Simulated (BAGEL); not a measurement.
# B3LYP/6-311+G(d,p) (density fitting with qzvpp-jkfit) run of B2H2F2 (SMILES BB(F)F)

Aim: the energy change on altering one bond length of B2H2F2 at B3LYP/6-311+G** (density fitting with qzvpp-jkfit), from 2 runs. 

The results are computed with BAGEL 1.2.2.

3 further runs of the same task are left out: 1 that didn't finish, 2 set aside as unsound or not needed. Runs told in other sessions of the task aren't counted.

## Step 1: The system as given

The species is B2H2F2 (6 atoms), meant as a singlet with charge 0. As SMILES, `BB(F)F`. The shape is that of a GFN2-xTB optimisation.

Bond lengths: B1–B2 1.666 Å, B2–F3 1.327 Å, B2–F4 1.326 Å, B1–H5 1.168 Å, B1–H6 1.168 Å. Angles: B1–B2–F3 124.1°, B1–B2–F4 124.5°, F3–B2–F4 111.4°, B2–B1–H5 121.9°, B2–B1–H6 121.9°, H5–B1–H6 116.2°.

## Step 2: The energy at B3LYP/6-311+G(d,p) (density fitting with qzvpp-jkfit)

Contents of dft.json:

```json
{ "bagel": [

{
  "title": "molecule",
  "basis": "6-311+gss.json",
  "df_basis": "qzvpp-jkfit",
  "angstrom": true,
  "geometry": [
    { "atom": "B", "xyz": [      -0.384060,       0.723310,      -0.312960 ] },
    { "atom": "B", "xyz": [       0.345050,      -0.650110,       0.286370 ] },
    { "atom": "F", "xyz": [       0.646000,      -1.713150,      -0.448520 ] },
    { "atom": "F", "xyz": [       0.700630,      -0.821130,       1.551970 ] },
    { "atom": "H", "xyz": [      -1.545580,       0.840870,      -0.348270 ] },
    { "atom": "H", "xyz": [       0.237960,       1.620200,      -0.728600 ] }
  ]
},

{
  "title": "ks",
  "xc_func": "b3lyp"
},

{
  "title": "print",
  "file": "orbitals.molden",
  "orbitals": true
}

]}
```

The basis set 6-311+G** is read from a file made from the Basis Set Exchange's data (not shown).

The run is started by

```
BAGEL_NUM_THREADS=1 BAGEL dft.json > dft.out
```

The log of the run:

```text
* using 1 threads per process

  ===============================================================
  ===============================================================

  *** Geometry ***

  { "atom" : "B", "xyz" : [     -0.725768,      1.366858,     -0.591409 ] },
  { "atom" : "B", "xyz" : [      0.652050,     -1.228530,      0.541161 ] },
  { "atom" : "F", "xyz" : [      1.220763,     -3.237384,     -0.847580 ] },
  { "atom" : "F", "xyz" : [      1.323999,     -1.551711,      2.932798 ] },
  { "atom" : "H", "xyz" : [     -2.920723,      1.589014,     -0.658135 ] },
  { "atom" : "H", "xyz" : [      0.449679,      3.061734,     -1.376854 ] },

  Number of auxiliary basis functions:      340

  Since a DF basis is specified, we compute 2- and 3-index integrals:
    o Being stored without compression. Storage requirement is 0.027 GB

  Number of basis functions:      100
  Number of electrons      :       30

    * METHOD: MOLECULE                             0.12

  *** Kohn-Sham DFT ***

    * Removing 9902 points whose weight is below 1.00e-10
    * Grid points: 79534

  === Nuclear Repulsion ===
    93.9485277830

       - DIIS with orbital gradients will be used.

  === KS iteration (b3lyp / 6-311+gss.json) ===
      0       -205.75874138          0.23741038           0.28
      1       -168.11629867          0.15495076           0.27
      2       -191.76380057          0.21269998           0.27
      3       -233.43059662          0.13799044           0.27
      4       -239.01882229          0.12316327           0.27
      5       -240.90421343          0.11329729           0.27
      6       -241.54261490          0.11216511           0.28
      7       -173.98633912          0.15834730           0.29
      8       -241.77257872          0.11109337           0.28
      9       -242.30238845          0.10766624           0.29
     10       -241.85443549          0.12102032           0.29
     11       -248.23863859          0.09082805           0.29
     12       -249.86293498          0.05646231           0.29
     13       -250.73595388          0.00669016           0.30
     14       -250.74132933          0.00541996           0.29
     15       -250.74784974          0.00152711           0.28
     16       -250.74842447          0.00013921           0.29
     17       -250.74843036          0.00002882           0.29
     18       -250.74843067          0.00000339           0.29
     19       -250.74843067          0.00000069           0.29
     20       -250.74843067          0.00000015           0.29
     21       -250.74843067          0.00000014           0.29
     22       -250.74843067          0.00000005           0.29
     23       -250.74843067          0.00000002           0.29
     24       -250.74843067          0.00000000           0.29
    * SCF iteration converged.

    * Permanent dipole moment:
           (    0.280685,    -0.528767,     0.223986) a.u.

    * METHOD: KS                                   7.49

    * METHOD: PRINT                                0.02

  ===============================================================
```

Wall time 7.8 s (1 thread of Arm Neoverse V2, shared host); peak memory 0.37 GiB.

## Step 3: The distorted shape at the same level

Contents of input.json:

```json
{ "bagel": [

{
  "title": "molecule",
  "basis": "6-311+gss.json",
  "df_basis": "qzvpp-jkfit",
  "angstrom": "true",
  "geometry": [
    { "atom": "B", "xyz": [   -0.967338,    1.822027,   -0.792416 ] },
    { "atom": "B", "xyz": [    0.345050,   -0.650110,    0.286370 ] },
    { "atom": "F", "xyz": [    0.646000,   -1.713150,   -0.448520 ] },
    { "atom": "F", "xyz": [    0.700630,   -0.821130,    1.551970 ] },
    { "atom": "H", "xyz": [   -2.128858,    1.939587,   -0.827726 ] },
    { "atom": "H", "xyz": [   -0.345318,    2.718917,   -1.208056 ] }
  ]
},
{
  "title": "ks",
  "xc_func": "b3lyp"
},
{
  "title": "print",
  "file": "orbitals.molden",
  "orbitals": "true"
}

]}
```

The basis set 6-311+G** is read from a file made from the Basis Set Exchange's data (not shown).

The run is started by

```
BAGEL_NUM_THREADS=1 BAGEL input.json > input.out
```

The log of the run:

```text
* using 1 threads per process

  ===============================================================
  ===============================================================

  *** Geometry ***

  { "atom" : "B", "xyz" : [     -1.828004,      3.443132,     -1.497449 ] },
  { "atom" : "B", "xyz" : [      0.652050,     -1.228530,      0.541161 ] },
  { "atom" : "F", "xyz" : [      1.220763,     -3.237384,     -0.847580 ] },
  { "atom" : "F", "xyz" : [      1.323999,     -1.551711,      2.932798 ] },
  { "atom" : "H", "xyz" : [     -4.022959,      3.665288,     -1.564175 ] },
  { "atom" : "H", "xyz" : [     -0.652556,      5.138008,     -2.282895 ] },

  Number of auxiliary basis functions:      340

  Since a DF basis is specified, we compute 2- and 3-index integrals:
    o Being stored without compression. Storage requirement is 0.027 GB

  Number of basis functions:      100
  Number of electrons      :       30

    * METHOD: MOLECULE                             0.12

  *** Kohn-Sham DFT ***

    * Removing 8447 points whose weight is below 1.00e-10
    * Grid points: 80989

  === Nuclear Repulsion ===
    82.4247520678

       - DIIS with orbital gradients will be used.

  === KS iteration (b3lyp / 6-311+gss.json) ===
      0       -204.23787783          0.23532387           0.29
      1       -143.77119442          0.14720911           0.27
      2       -190.06180159          0.20455226           0.28
      3       -231.71287329          0.13345607           0.28
      4       -238.18594549          0.10336695           0.28
      5       -240.72723012          0.08478371           0.28
      6       -248.91659964          0.06830951           0.27
      7       -205.04659656          0.17735627           0.27
      8       -250.57317202          0.00988498           0.27
      9       -250.53317612          0.01171945           0.28
     10       -250.61042606          0.00301079           0.27
     11       -250.61382807          0.00025468           0.27
     12       -250.61385514          0.00007787           0.28
     13       -250.61385769          0.00002173           0.28
     14       -250.61385786          0.00001103           0.27
     15       -250.61385783          0.00001237           0.27
     16       -250.61385789          0.00000128           0.27
     17       -250.61385789          0.00000044           0.28
     18       -250.61385789          0.00000020           0.27
     19       -250.61385789          0.00000002           0.28
     20       -250.61385789          0.00000001           0.27
    * SCF iteration converged.

    * Permanent dipole moment:
           (    0.408328,    -0.769490,     0.331766) a.u.

    * METHOD: KS                                   6.13

    * METHOD: PRINT                                0.02

  ===============================================================
```

Run time: 6.6 s. Hardware: 1 thread of Arm Neoverse V2, shared host; peak memory 0.37 GiB.

## Step 4: Summary of results

At B3LYP/6-311+G** (density fitting with qzvpp-jkfit):

| quantity | value |
| --- | --- |
| first shape: total energy | -250.74843 Eh |
| first shape: dipole moment | 1.62 D |
| first shape: HOMO energy | -9.46 eV |
| first shape: LUMO energy | -2.83 eV |
| first shape: HOMO–LUMO gap | 6.63 eV |
| distorted shape: total energy | -250.61386 Eh |
| distorted shape: dipole moment | 2.37 D |
| distorted shape: HOMO energy | -6.92 eV |
| distorted shape: LUMO energy | -2.91 eV |
| distorted shape: HOMO–LUMO gap | 4.01 eV |
| energy change with the B1–B2 bond stretched from 1.666 to 3.000 Å | 3.662 eV |

**Reading.** With the B1–B2 bond stretched from 1.666 to 3.000 Å the energy rises by 3.66 eV (84 kcal/mol). The first shape isn't relaxed at this level, so the change isn't measured from a minimum. A restricted reference can't describe the breaking bond well at this length.
